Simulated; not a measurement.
# CH4ClInO: a reaction over two bond lengths

Program: an electronic-structure code. Level of theory: RHF/def2-SVP. These are calculated values, not measurements.

**1. Reference: CH₄ClInO by itself**

File input.yaml:

```yaml
crystal:
  periodic: [false, false, false]
  atoms:
    - { symbol: In, position_ang: [-0.987627, -0.180501, -1.160151] }
    - { symbol: C, position_ang: [0.593618, 0.26414, 0.776188] }
    - { symbol: O, position_ang: [0.078384, -1.802864, -0.799246] }
    - { symbol: H, position_ang: [0.461997, -0.928435, 0.044072] }
    - { symbol: Cl, position_ang: [-2.533944, 1.31513, -2.100247] }
    - { symbol: H, position_ang: [1.385147, -0.377071, 1.22924] }
    - { symbol: H, position_ang: [-0.105927, 0.530834, 1.594177] }
    - { symbol: H, position_ang: [1.108151, 1.178767, 0.416067] }
basis:
  gaussian: { orbitals: def2-SVP }
hamiltonian:
  xc: hf
output:
  forces: true
relax:
  f_tol: 0.02
  max_steps: 120
  constraints: [{ distance: [1, 3] }, { distance: [0, 1] }, { distance: [2, 3] }]
  escape_saddle: false
```

The run is started by

```bash
$ dft run input.yaml --threads 1 --pin off --max-ram 2560MiB --backend cpu --events-out ev --progress --plain --runs-dir out
```

What time and memory should one allow on 1 thread of Arm Neoverse V1, shared host?

About 14 s, with a peak of 0.18 GiB.
